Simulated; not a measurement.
A first try at vertical and adiabatic energies of changing the electron count of H5OSbSi, SMILES [OH][SbH][SiH3], using the program, Python API.

Run as a notebook:

**Cell 1**
```python
import itertools

import dft as az
from ase import Atoms
from ase.data import atomic_numbers, covalent_radii
import numpy as np
```

**Cell 2**
```python
atoms = Atoms(["O", "Sb", "Si", "H", "H", "H", "H"], positions=[
    (-1.7805, 0.2434, -0.86),
    (0.1265, 0.4437, -1.3571),
    (0.7821, -0.7599, 0.7317),
    (-2.2073, 0.9643, -1.4526),
    (0.2653, 2.0027, -0.5755),
    (0.0713, -0.1945, 1.8869),
    (2.2845, -0.5802, 0.9697),
])
system = az.Crystal.molecule_from_ase(atoms)
```

**Cell 3**
```python
calc = (
    system.calculation()
    .basis(gaussian="def2-SVP")
    .functional("pbe", dispersion="d4")
)
symbols = [site.symbol for site in system.cartesian_sites]
start = np.array([site.position_ang for site in system.cartesian_sites], dtype=float)
summary = calc.relax(force_tolerance=0.01, max_steps=30).run().report
end = np.array(summary["positions_ang"])
```
Output:
```text
Traceback (most recent call last):
  File "<cell 3>", line 8, in <module>
    summary = calc.relax(force_tolerance=0.01, max_steps=30).run().report
              ~~~~~~~~~~~~~~~~~~~~~~~~~~~~~~~~~~~~~~~~~~~~~~~~~~^^
  ...
dft.NonConvergedError: geometry relaxation did not converge after 30 steps: max|allowed force component| = 3.96e-2 eV/Å (threshold 1.0e-2). Raise `relax.max_steps` over both its present limit and 30, loosen `relax.f_tol`, or start from a geometry closer to equilibrium. Where this run's directory can be resumed (`checkpoint.write`), a resume goes on for up to `relax.max_steps` more
```

What is wrong, and how is it mended?

The fault: an atom is missing. The change:

```diff
--- before
+++ after
@@
 # %%
-atoms = Atoms(["O", "Sb", "Si", "H", "H", "H", "H"], positions=[
+atoms = Atoms(["O", "Sb", "Si", "H", "H", "H", "H", "H"], positions=[
     (-1.7805, 0.2434, -0.86),
@@
     (2.2845, -0.5802, 0.9697),
+    (0.5504, -2.1766, 0.6011),
 ])
@@
 start = np.array([site.position_ang for site in system.cartesian_sites], dtype=float)
-summary = calc.relax(force_tolerance=0.01, max_steps=30).run().report
+summary = calc.relax(force_tolerance=0.01).run().report
 end = np.array(summary["positions_ang"])
```

The cells in order, each with its output:

(earlier cells as before)

**Cell 2**
```python
atoms = Atoms(["O", "Sb", "Si", "H", "H", "H", "H", "H"], positions=[
    (-1.7805, 0.2434, -0.86),
    (0.1265, 0.4437, -1.3571),
    (0.7821, -0.7599, 0.7317),
    (-2.2073, 0.9643, -1.4526),
    (0.2653, 2.0027, -0.5755),
    (0.0713, -0.1945, 1.8869),
    (2.2845, -0.5802, 0.9697),
    (0.5504, -2.1766, 0.6011),
])
system = az.Crystal.molecule_from_ase(atoms)
```

**Cell 3**
```python
calc = (
    system.calculation()
    .basis(gaussian="def2-SVP")
    .functional("pbe", dispersion="d4")
)
symbols = [site.symbol for site in system.cartesian_sites]
start = np.array([site.position_ang for site in system.cartesian_sites], dtype=float)
summary = calc.relax(force_tolerance=0.01).run().report
end = np.array(summary["positions_ang"])
```

**Cell 4**
```python
minimum = az.Crystal.molecule()
for symbol, place in zip(symbols, end):
    minimum = minimum.atom(symbol, place.tolist())
ion = (
    minimum.calculation()
    .basis(gaussian="def2-SVP")
    .functional("pbe", dispersion="d4")
    .charge(1)
    .spin("collinear", total=1)
)
vertical = ion.run().report
settled = ion.relax(force_tolerance=0.01, max_steps=80).run().report
print(f"vertical ionisation energy   {vertical['free_energy_ev'] - summary['free_energy_ev']:.3f} eV")
print(f"adiabatic, no zero point     {settled['free_energy_ev'] - summary['free_energy_ev']:.3f} eV")
print(f"relaxation energy of the ion {vertical['free_energy_ev'] - settled['free_energy_ev']:.3f} eV")
ionised = np.array(settled["positions_ang"])
# pairs closer than 1.2 times the sum of covalent radii, before or after
radius = [covalent_radii[atomic_numbers[s]] for s in symbols]
span = lambda where, i, j: np.linalg.norm(where[i] - where[j])
bonded = [(i, j) for i, j in itertools.combinations(range(len(symbols)), 2) if min(span(end, i, j), span(ionised, i, j)) < 1.2 * (radius[i] + radius[j])]
print("pair        before    after (A)")
for i, j in bonded:
    print(f"{symbols[i]}{i}-{symbols[j]}{j}".ljust(10), f"{span(end, i, j):8.4f} {span(ionised, i, j):8.4f}")
for first, second in list(itertools.combinations(bonded, 2)):
    shared = set(first) & set(second)
    if shared and symbols[(j := shared.pop())] != "H":
        i, k = sorted((set(first) | set(second)) - {j})
        u, v = ionised[i] - ionised[j], ionised[k] - ionised[j]
        angle = np.degrees(np.arccos(np.clip(u @ v / np.linalg.norm(u) / np.linalg.norm(v), -1, 1)))
        print(f"final angle {symbols[i]}{i}-{symbols[j]}{j}-{symbols[k]}{k}: {angle:.2f} deg")
```
Output:
```text
vertical ionisation energy   8.880 eV
adiabatic, no zero point     8.250 eV
relaxation energy of the ion 0.630 eV
pair        before    after (A)
O0-Sb1       2.0432   1.9833
O0-H3        0.9771   0.9842
Sb1-Si2      2.6066   2.7003
Sb1-H4       1.7440   1.7188
Si2-H5       1.5033   1.4971
Si2-H6       1.5078   1.4952
Si2-H7       1.5052   1.4935
final angle Sb1-O0-H3: 113.89 deg
final angle O0-Sb1-Si2: 106.74 deg
final angle O0-Sb1-H4: 93.46 deg
final angle Si2-Sb1-H4: 108.38 deg
final angle Sb1-Si2-H5: 100.99 deg
final angle Sb1-Si2-H6: 100.91 deg
final angle Sb1-Si2-H7: 102.84 deg
final angle H5-Si2-H6: 116.23 deg
final angle H5-Si2-H7: 116.10 deg
final angle H6-Si2-H7: 115.90 deg
```

The energies are electronic: no zero-point or thermal terms, and the basis set is short of its limit. The product may relax into another structure. Each relaxation finds its nearest minimum, which needn't be the lowest. def2 sets replace the cores of elements past krypton by effective core potentials. It ran for 2.6 min on 1 thread of Arm Neoverse N1, with other jobs on the host, peak memory 0.23 GiB.
